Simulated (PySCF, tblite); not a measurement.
**C₄H₁₄GeN₂Si: geometry, infrared bands and NMR shifts**

What infrared bands and NMR shifts should C₄H₁₄GeN₂Si (`CC1([Si](N)(N)[GeH3])CC1`) show?

Programs: tblite 0.8.0 and PySCF 2.14.0, with density-fitted response routines of our own. Each step states its level of theory. These are calculated values for one molecule in the gas phase, unless marked as measured. Atoms are numbered from 0 throughout.

**1. The starting structure**

22 atoms, charge 0, multiplicity 1; geometry from: force field or distance geometry start.

Bonds of the start (Å): C0–C1 1.52, C1–Si2 1.84, Si2–N3 1.81, Si2–N4 1.79, Si2–Ge5 2.31, C1–C6 1.51, C6–C7 1.51, C7–C1 1.52, C0–H8 1.12, C0–H9 1.10, C0–H10 1.10, N3–H11 1.04, N3–H12 1.02, N4–H13 1.05, N4–H14 1.04, Ge5–H15 1.55, Ge5–H16 1.54, Ge5–H17 1.56, C6–H18 1.10, C6–H19 1.12, C7–H20 1.12, C7–H21 1.09.

**2. Optimising the geometry with GFN2-xTB**

The job: settings as JSON, then the geometry in Å.

```
{"job": {"kind": "relax", "xc": "GFN2-xTB", "basis": "xTB"}, "charge": 0, "multiplicity": 1}
C      1.249300    -0.878300    -1.547400
C      0.856000    -0.110100    -0.290800
Si    -0.830700    -0.334600     0.402000
N     -1.772400    -1.362600    -0.749900
N     -0.886500    -1.154300     1.990900
Ge    -1.880900     1.716000     0.494400
C      2.037400     0.163000     0.610000
C      1.398700     1.301800    -0.142700
H      0.783300    -0.378500    -2.431800
H      1.016600    -1.949400    -1.487700
H      2.342200    -0.764300    -1.657700
H     -1.294800    -2.279700    -0.849100
H     -1.850800    -0.817200    -1.607700
H     -1.898200    -1.202800     2.248200
H     -0.531400    -2.124500     1.924000
H     -0.913300     2.864100     0.111600
H     -3.058300     1.702700    -0.494400
H     -2.366100     2.016100     1.945500
H      3.046400    -0.174800     0.327800
H      1.805800     0.045800     1.702100
H      0.887900     2.021200     0.549500
H      1.849600     1.719700    -1.047800
```

Run with:

```console
OMP_NUM_THREADS=1 python probes_run.py task.json out
```

One launch serves the whole session: the jobs run in the order shown.

The program printed:

```text
step      E/eV     max force
  0    -684.95480    2.319
  1    -685.23679    0.820
  2    -685.38512    0.743
  3    -685.44471    0.848
  4    -685.52394    0.476
  5    -685.55969    0.433
  6    -685.60365    0.674
  7    -685.63886    0.673
  8    -685.66773    0.365
  9    -685.68645    0.253
 10    -685.69996    0.319
 11    -685.71053    0.392
 12    -685.72117    0.306
 13    -685.73075    0.233
 14    -685.73821    0.179
 15    -685.74410    0.180
 16    -685.74989    0.208
 17    -685.75645    0.191
 18    -685.76413    0.215
 19    -685.77261    0.189
 20    -685.78105    0.229
 21    -685.78849    0.231
 22    -685.79462    0.175
 23    -685.79960    0.176
 24    -685.80384    0.138
 25    -685.80795    0.175
 26    -685.81222    0.159
 27    -685.81642    0.195
 28    -685.82006    0.168
 29    -685.82294    0.129
 30    -685.82513    0.102
 31    -685.82675    0.099
 32    -685.82804    0.093
 33    -685.82925    0.082
 34    -685.83048    0.079
 35    -685.83167    0.082
 36    -685.83267    0.080
 37    -685.83348    0.062
 38    -685.83420    0.054
 39    -685.83484    0.056
 40    -685.83532    0.049
 41    -685.83567    0.040
 42    -685.83598    0.043
 43    -685.83627    0.050
 44    -685.83651    0.041
 45    -685.83668    0.029
 46    -685.83681    0.026
 47    -685.83695    0.031
 48    -685.83714    0.039
 49    -685.83737    0.039
 50    -685.83759    0.041
 51    -685.83777    0.027
 52    -685.83789    0.022
 53    -685.83800    0.024
 54    -685.83812    0.031
 55    -685.83826    0.037
 56    -685.83845    0.034
 57    -685.83871    0.035
 58    -685.83904    0.040
 59    -685.83937    0.042
 60    -685.83963    0.029
 61    -685.83982    0.027
 62    -685.83998    0.028
 63    -685.84014    0.027
 64    -685.84028    0.028
 65    -685.84041    0.029
 66    -685.84051    0.024
 67    -685.84060    0.023
 68    -685.84065    0.016
 69    -685.84068    0.013
 70    -685.84071    0.014
 71    -685.84074    0.017
 72    -685.84084    0.027
 73    -685.84091    0.023
 74    -685.84097    0.014
 75    -685.84101    0.015
 76    -685.84106    0.018
 77    -685.84113    0.030
 78    -685.84123    0.032
 79    -685.84132    0.020
 80    -685.84139    0.018
 81    -685.84144    0.019
 82    -685.84151    0.029
 83    -685.84159    0.026
 84    -685.84166    0.017
 85    -685.84170    0.016
 86    -685.84176    0.021
 87    -685.84183    0.029
 88    -685.84192    0.025
 89    -685.84197    0.013
 90    -685.84200    0.010
 91    -685.84202    0.014
 92    -685.84207    0.026
 93    -685.84216    0.037
 94    -685.84226    0.036
 95    -685.84235    0.021
 96    -685.84240    0.018
 97    -685.84245    0.017
 98    -685.84252    0.030
 99    -685.84262    0.035
100    -685.84273    0.026
101    -685.84282    0.022
102    -685.84289    0.025
103    -685.84297    0.035
104    -685.84306    0.037
105    -685.84321    0.032
106    -685.84335    0.032
107    -685.84355    0.031
108    -685.84381    0.056
109    -685.84412    0.060
110    -685.84438    0.040
111    -685.84443    0.049
112    -685.84465    0.027
113    -685.84474    0.022
114    -685.84518    0.035
115    -685.84548    0.046
116    -685.84602    0.053
117    -685.84668    0.063
118    -685.84723    0.103
119    -685.84799    0.072
120    -685.84867    0.058
121    -685.84944    0.044
122    -685.84965    0.031
123    -685.84986    0.036
124    -685.85008    0.036
125    -685.85051    0.038
126    -685.85095    0.041
127    -685.85147    0.051
128    -685.85203    0.040
129    -685.85222    0.093
130    -685.85296    0.041
131    -685.85337    0.041
132    -685.85416    0.034
133    -685.85447    0.032
134    -685.85478    0.037
135    -685.85507    0.048
136    -685.85531    0.035
137    -685.85549    0.029
138    -685.85562    0.023
139    -685.85573    0.022
140    -685.85583    0.027
141    -685.85593    0.022
142    -685.85601    0.017
143    -685.85608    0.018
144    -685.85616    0.023
145    -685.85628    0.028
146    -685.85644    0.029
147    -685.85663    0.026
148    -685.85681    0.027
149    -685.85695    0.024
150    -685.85703    0.029
151    -685.85711    0.018
152    -685.85716    0.014
153    -685.85721    0.010
154    -685.85724    0.012
155    -685.85727    0.012
156    -685.85730    0.013
157    -685.85736    0.017
158    -685.85746    0.025
159    -685.85763    0.030
160    -685.85787    0.036
161    -685.85814    0.042
162    -685.85839    0.040
163    -685.85864    0.037
164    -685.85894    0.039
165    -685.85924    0.047
166    -685.85925    0.090
167    -685.85990    0.039
168    -685.86020    0.029
169    -685.86079    0.036
170    -685.86103    0.038
171    -685.86134    0.038
172    -685.86166    0.053
173    -685.86196    0.052
174    -685.86239    0.059
175    -685.86294    0.056
176    -685.86360    0.068
177    -685.86417    0.080
178    -685.86499    0.054
179    -685.86587    0.075
180    -685.86664    0.073
181    -685.86766    0.093
182    -685.86910    0.124
183    -685.86991    0.100
184    -685.87057    0.159
185    -685.87201    0.096
186    -685.87318    0.110
187    -685.87442    0.103
188    -685.87567    0.065
189    -685.87611    0.096
190    -685.87692    0.088
191    -685.87745    0.078
192    -685.87810    0.109
193    -685.87909    0.086
194    -685.88058    0.087
195    -685.88174    0.062
196    -685.88266    0.065
197    -685.88344    0.063
198    -685.88407    0.068
199    -685.88459    0.047
200    -685.88513    0.053
201    -685.88592    0.062
202    -685.88661    0.061
203    -685.88723    0.043
204    -685.88758    0.035
205    -685.88786    0.034
206    -685.88815    0.038
207    -685.88850    0.047
208    -685.88882    0.041
209    -685.88913    0.036
210    -685.88953    0.045
211    -685.89017    0.058
212    -685.89109    0.066
213    -685.89202    0.118
214    -685.89244    0.181
215    -685.89372    0.063
216    -685.89444    0.057
217    -685.89517    0.086
218    -685.89568    0.047
219    -685.89616    0.060
220    -685.89646    0.058
221    -685.89671    0.037
222    -685.89691    0.029
223    -685.89708    0.028
224    -685.89719    0.026
225    -685.89731    0.020
226    -685.89742    0.021
227    -685.89752    0.027
228    -685.89761    0.025
229    -685.89769    0.021
230    -685.89777    0.017
231    -685.89784    0.027
232    -685.89792    0.032
233    -685.89801    0.030
234    -685.89811    0.023
235    -685.89820    0.017
236    -685.89826    0.013
237    -685.89829    0.012
238    -685.89834    0.013
239    -685.89840    0.014
240    -685.89846    0.011
241    -685.89851    0.012
242    -685.89853    0.012
243    -685.89856    0.015
244    -685.89859    0.017
245    -685.89863    0.013
246    -685.89867    0.015
247    -685.89873    0.017
248    -685.89879    0.016
249    -685.89885    0.020
250    -685.89891    0.018
251    -685.89896    0.016
252    -685.89902    0.017
253    -685.89908    0.014
254    -685.89913    0.018
255    -685.89917    0.012
256    -685.89919    0.014
257    -685.89921    0.010
258    -685.89922    0.007
```

Along the way: (not every step is listed)

```csv
step,energy from step 0 (eV),largest force (eV/Å)
0,0.0000,2.3195
1,-0.2820,0.8205
2,-0.4303,0.7427
3,-0.4899,0.8475
4,-0.5691,0.4757
5,-0.6049,0.4333
6,-0.6489,0.6743
7,-0.6841,0.6730
8,-0.7129,0.3645
32,-0.8732,0.0935
56,-0.8836,0.0345
80,-0.8866,0.0177
104,-0.8883,0.0373
128,-0.8972,0.0403
152,-0.9024,0.0142
176,-0.9088,0.0682
200,-0.9303,0.0532
224,-0.9424,0.0260
248,-0.9440,0.0161
253,-0.9443,0.0145
254,-0.9443,0.0182
255,-0.9444,0.0117
256,-0.9444,0.0136
257,-0.9444,0.0100
258,-0.9444,0.0067
```

Close pairs (by a distance rule), those that changed most:

```csv
bond,before (Å),after (Å),change (Å)
Si2–N3,1.808,1.736,-0.073
Si2–N4,1.789,1.726,-0.063
Ge5–H17,1.559,1.501,-0.058
C1–Si2,1.837,1.895,+0.058
Ge5–H15,1.549,1.505,-0.044
C6–H19,1.123,1.081,-0.041
N4–H13,1.045,1.007,-0.038
C7–H20,1.121,1.084,-0.037
```

The final coordinates are the input of the step that follows.

**3. Vibrational analysis with GFN2-xTB**

The job: settings as JSON, then the geometry in Å.

```
{"job": {"kind": "ir", "xc": "GFN2-xTB", "basis": "xTB"}, "charge": 0, "multiplicity": 1}
C      1.625298    -1.272344    -0.992773
C      0.947358    -0.138648    -0.259148
Si    -0.896927    -0.363759     0.113091
N     -1.850583    -0.771560    -1.278587
N     -0.974625    -1.569246     1.345304
Ge    -1.851864     1.586578     0.955764
C      1.764808     0.627575     0.740767
C      1.411887     1.256777    -0.566203
H      1.150567    -1.441254    -1.958749
H      1.555768    -2.194010    -0.417047
H      2.679036    -1.057625    -1.164241
H     -1.631667    -1.602966    -1.804752
H     -2.114695    -0.031571    -1.909754
H     -1.869101    -1.741555     1.774718
H     -0.490173    -2.441544     1.212051
H     -2.392901     2.527936    -0.086870
H     -3.037605     1.387738     1.853968
H     -0.975539     2.493210     1.769633
H      2.789438     0.325108     0.902204
H      1.275464     0.992258     1.633365
H      0.680613     2.057179    -0.564605
H      2.195032     1.391108    -1.298987
```

The program printed:

```text
mode    cm-1     km/mol
  1      32.4      0.23
  2      70.0      0.10
  3      89.8      1.09
  4     125.4      0.22
  5     132.4      1.00
  6     158.5      3.07
  7     169.5      0.72
  8     170.8      0.47
  9     187.1     33.33
 10     214.7     14.34
 11     229.7      9.05
 12     296.7      8.58
 13     319.0     19.89
 14     371.1     18.19
 15     391.6      8.25
 16     394.6     21.54
 17     406.9     35.36
 18     502.0    126.90
 19     525.4    257.96
 20     583.7     51.75
 21     769.1      3.47
 22     797.0    394.39
 23     807.6    275.65
 24     818.4    176.58
 25     852.8    109.92
 26     892.1     24.24
 27     897.4     29.79
 28     900.7    178.99
 29     911.9     51.70
 30     916.9    191.53
 31     935.0      5.27
 32     969.4     12.65
 33    1052.5      1.45
 34    1067.5      0.67
 35    1097.2      6.61
 36    1105.3      0.89
 37    1146.4      0.23
 38    1245.0      4.78
 39    1361.9      2.06
 40    1413.7      0.12
 41    1441.7      0.36
 42    1488.9      0.79
 43    1502.7      1.56
 44    1506.5      7.32
 45    1514.8     46.54
 46    1517.8     56.97
 47    1913.5    310.09
 48    2002.3    557.46
 49    2019.5    579.65
 50    3001.5     46.69
 51    3007.4     42.96
 52    3018.7     32.52
 53    3024.0     44.79
 54    3061.2     19.68
 55    3070.8     34.21
 56    3083.0     83.20
 57    3455.2      1.59
 58    3469.5      0.53
 59    3492.8      4.99
 60    3505.4      4.65
```

Which atoms move in the most intense modes:

```csv
cm⁻¹,km/mol,atoms
525,258.0,"H13 25 %, H14 24 %, N4 16 %, H11 16 %"
797,394.4,"H20 13 %, H19 12 %, H21 11 %, H18 11 %"
808,275.6,"H13 15 %, H14 13 %, H20 11 %, H19 11 %"
901,179.0,"H15 48 %, H17 28 %, H16 17 %"
917,191.5,"Si2 30 %, N4 19 %"
1914,310.1,"H15 50 %, H16 25 %, H17 25 %"
2002,557.5,"H15 49 %, H17 28 %, H16 22 %"
2020,579.6,"H16 53 %, H17 46 %"
```

**4. Shielding tensors: PBE0/pcSseg-1**

Same as in step 3 but for these lines:

```diff
@@ -1,2 +1,2 @@
-{"job": {"kind": "ir", "xc": "GFN2-xTB", "basis": "xTB"}, "charge": 0, "multiplicity": 1}
+{"job": {"kind": "nmr", "xc": "PBE0", "basis": "pcSseg-1"}, "charge": 0, "multiplicity": 1}
 C      1.625298    -1.272344    -0.992773
```

With the program's defaults for keys left out, this is: GIAO PBE0/pcSseg-1 NMR shielding, non-relativistic, gas phase.

The program printed:

```text
coarse grid: 79400 points
cycle   1  E = -2635.7923425860  dE =  2.453e-01  |g| = 1.028e+00  |ddm| = 4.294e+00
cycle   2  E = -2635.7323130714  dE =  6.003e-02  |g| = 1.114e+00  |ddm| = 1.414e+00
cycle   3  E = -2635.9144766547  dE = -1.822e-01  |g| = 1.117e-01  |ddm| = 9.136e-01
cycle   4  E = -2635.9169411713  dE = -2.465e-03  |g| = 3.911e-02  |ddm| = 1.452e-01
cycle   5  E = -2635.9172085751  dE = -2.674e-04  |g| = 7.496e-03  |ddm| = 3.728e-02
cycle   6  E = -2635.9172201582  dE = -1.158e-05  |g| = 1.510e-03  |ddm| = 9.413e-03
cycle   7  E = -2635.9172206469  dE = -4.888e-07  |g| = 5.953e-04  |ddm| = 1.935e-03
final grid: 166992 points
cycle   8  E = -2635.9172042568  dE = -9.855e-08  |g| = 8.419e-04  |ddm| = 4.673e-03
cycle   9  E = -2635.9172041198  dE =  1.370e-07  |g| = 1.152e-03  |ddm| = 1.766e-03
cycle  10  E = -2635.9172044150  dE = -2.952e-07  |g| = 6.637e-05  |ddm| = 1.059e-03
cycle  11  E = -2635.9172044160  dE = -1.006e-09  |g| = 1.280e-05  |ddm| = 7.070e-05
cycle  12  E = -2635.9172044161  dE = -2.956e-11  |g| = 3.734e-06  |ddm| = 2.166e-05
converged SCF energy = -2635.9172044161

GIAO shielding tensors (ppm)
atom      isotropic    diamagn.    paramagn.     s11        s22        s33       span
  0 C      166.093     245.530     -79.438    146.251    161.398    190.628     44.377
  1 C      179.885     257.890     -78.005    143.530    176.434    219.691     76.161
  2 Si     348.186     879.825    -531.639    320.708    344.480    379.370     58.663
  3 N      232.846     320.014     -87.168    196.171    241.533    260.834     64.663
  4 N      240.236     317.197     -76.961    216.832    241.541    262.334     45.501
  5 Ge    1735.777    2759.331   -1023.553   1717.914   1729.979   1759.439     41.525
  6 C      175.521     254.285     -78.764    141.262    176.671    208.631     67.368
  7 C      174.076     254.406     -80.330    136.928    175.788    209.512     72.584
  8 H       30.184      31.163      -0.979     25.048     28.336     37.168     12.119
  9 H       30.399      31.085      -0.687     24.966     28.643     37.587     12.621
 10 H       31.604      31.059       0.545     26.291     29.167     39.356     13.065
 11 H       30.860      31.677      -0.817     23.969     26.743     41.867     17.899
 12 H       31.092      32.448      -1.356     23.983     27.852     41.441     17.458
 13 H       31.081      30.210       0.872     23.288     27.213     42.743     19.455
 14 H       30.711      31.969      -1.258     23.055     28.056     41.024     17.969
 15 H       29.064      30.867      -1.803     22.304     23.729     41.158     18.854
 16 H       29.004      29.998      -0.995     22.111     23.212     41.688     19.577
 17 H       29.036      31.041      -2.005     21.346     25.482     40.281     18.935
 18 H       31.478      33.089      -1.611     25.320     27.927     41.188     15.868
 19 H       31.120      33.399      -2.278     23.854     30.271     39.237     15.383
 20 H       31.490      33.977      -2.486     23.828     30.864     39.779     15.952
 21 H       31.592      33.217      -1.624     25.327     28.162     41.288     15.961
```

Run time: 2.1 min. Hardware: 1 thread of Arm Neoverse N1, shared host; peak memory 1.1 GiB.

Shifts follow as δ = σ(reference) − σ, with reference shieldings (ppm) from runs at the same level and on the same kind of geometry: 1H TMS 31.72, 13C TMS 186.9, 29Si TMS 349.2, 15N NH3 267.7, 73Ge GeMe4 1331. The references are single molecules in the gas phase, so shifts against H2O, NH3, PH3, H3PO4 or CFCl3 are not on the usual liquid scales and can be off by tens of ppm. Atoms listed in one row are averaged.

```csv
atoms,environment,σ (ppm),δ (ppm)
C0,methyl carbon,166.1,20.8
"C6, C7",three-membered-ring carbon,174.8,12.1
C1,three-membered-ring carbon,179.9,7.0
"H15, H16, H17",hydrogen on a germanium bonded to Si,29.03,2.68
"H8, H9, H10",hydrogen on a methyl carbon,30.73,0.99
"H11, H12, H13, H14",hydrogen on a nitrogen bonded to Si,30.94,0.78
"H19, H20",hydrogen on a three-membered-ring carbon,31.31,0.41
"H18, H21",hydrogen on a three-membered-ring carbon,31.54,0.18
Si2,"silicon bonded to C, Ge, 2 N",348.2,1.0
"N3, N4","nitrogen bonded to Si, 2 H",236.5,31.2
Ge5,"germanium bonded to Si, 3 H",1736,-405
```

The run also stored atomic charges by several schemes (e):

```csv
atoms,Mulliken,IAO,Hirshfeld,ESP fit
C0,-0.15,-0.41,-0.12,-0.49
C1,-0.72,-0.27,-0.09,-0.03
Si2,1.13,1.04,0.37,0.93
"N3, N4",-0.62,-0.84,-0.32,-1.11
Ge5,-0.30,0.11,0.18,0.05
"C6, C7",-0.16,-0.28,-0.09,-0.31
```

Mayer bond orders: C0–C1 1.06, C1–Si2 0.74, Si2–N3 1.05, Si2–N4 1.07, Si2–Ge5 0.85, C1–C6 0.95, C6–C7 0.96, C7–C1 0.95.

Ring of atoms C1, C6, C7: NICS(0) -45.5, NICS(1) -9.1, NICS(1)zz -26.0 ppm (means of both faces).

In rings of three or four atoms NICS is ruled by the nearby σ bonds, so it says little on aromaticity.

The fields below are evaluated on a grid from the run's orbitals.

Frontier orbitals at PBE0/pcSseg-1, with the share of their density that lies nearest to each atom:

```csv
orbital,energy (eV),lies on
HOMO,-6.96,N3 36 %; C1 13 %; N4 12 %
LUMO,0.61,"Si2 13 %; Ge5 12 %; H14, H16 about 11 % each"
```

ELF in a plane through or near 6 of the atoms.

Values, 10 rows by 14 columns:
```
0.00 0.00 0.00 0.00 0.00 0.00 0.00 0.00 0.00 0.00 0.00 0.00 0.00 0.00
0.00 0.00 0.00 0.00 0.00 0.00 0.00 0.00 0.00 0.00 0.00 0.00 0.00 0.00
0.00 0.00 0.00 0.00 0.40 0.35 0.33 0.81 0.00 0.04 0.07 0.02 0.00 0.00
0.00 0.00 0.00 0.01 0.99 0.99 0.89 0.99 0.02 0.68 0.99 0.57 0.01 0.00
0.00 0.00 0.00 0.01 0.08 0.49 0.57 0.10 0.14 0.75 0.99 0.58 0.02 0.00
0.00 0.00 0.01 0.25 0.27 0.16 0.12 0.17 0.12 0.07 0.13 0.04 0.00 0.00
0.00 0.00 0.00 0.05 0.99 0.99 0.03 0.75 0.56 0.39 0.01 0.00 0.00 0.00
0.00 0.00 0.00 0.00 0.38 0.24 0.25 0.99 0.81 0.83 0.09 0.00 0.00 0.00
0.00 0.00 0.00 0.00 0.00 0.00 0.02 0.74 0.12 0.07 0.00 0.00 0.00 0.00
0.00 0.00 0.00 0.00 0.00 0.00 0.00 0.00 0.00 0.00 0.00 0.00 0.00 0.00
```
The map spans 12.7 Å across and 10.2 Å up, centred on the molecule. Atoms in the plane (x, y in Å): N3 (1.0, -1.7), H8 (-2.1, -1.3), H11 (0.4, -2.5), H15 (2.9, 1.3), H20 (-0.1, 2.0), H21 (-1.9, 1.8).

On the surface of density 0.002 e/bohr³ the electrostatic potential runs from -1.35 V near N4 to 1.49 V near H11.

**5. Summary of results**

```
                                                               quantity                             value
                              strongest single infrared mode (GFN2-xTB)             2020 cm⁻¹, 580 km/mol
                                           zero-point energy (GFN2-xTB)                    107.8 kcal/mol
13C shifts against TMS (PBE0/pcSseg-1, means over atoms taken as alike)               20.8, 12.1, 7.0 ppm
 1H shifts against TMS (PBE0/pcSseg-1, means over atoms taken as alike)  2.68, 0.99, 0.78, 0.41, 0.18 ppm
                                29Si shifts against TMS (PBE0/pcSseg-1)                           1.0 ppm
15N shifts against NH3 (PBE0/pcSseg-1, means over atoms taken as alike)                          31.2 ppm
                              73Ge shifts against GeMe4 (PBE0/pcSseg-1)                          -405 ppm
                                  surface potential, least and greatest                -1.35 V and 1.49 V
```

What this shows: Over 258 steps the energy fell by 0.944 eV; of the close pairs, Si2–N3 changed most, 1.808 to 1.736 Å. No mode is imaginary among the 60: a minimum at this level. The strongest single mode, at 2020 cm⁻¹, moves mainly H16 and H17. GFN2-xTB is a fitted tight-binding method: band positions and strengths are rough. Its intensities can rank the bands wrongly. At PBE0/pcSseg-1: The widest tensor belongs to C1: span 76 ppm, with a paramagnetic part of -78 ppm. Spin-orbit coupling is left out, which matters for shieldings and couplings at and beside the heavy atoms.
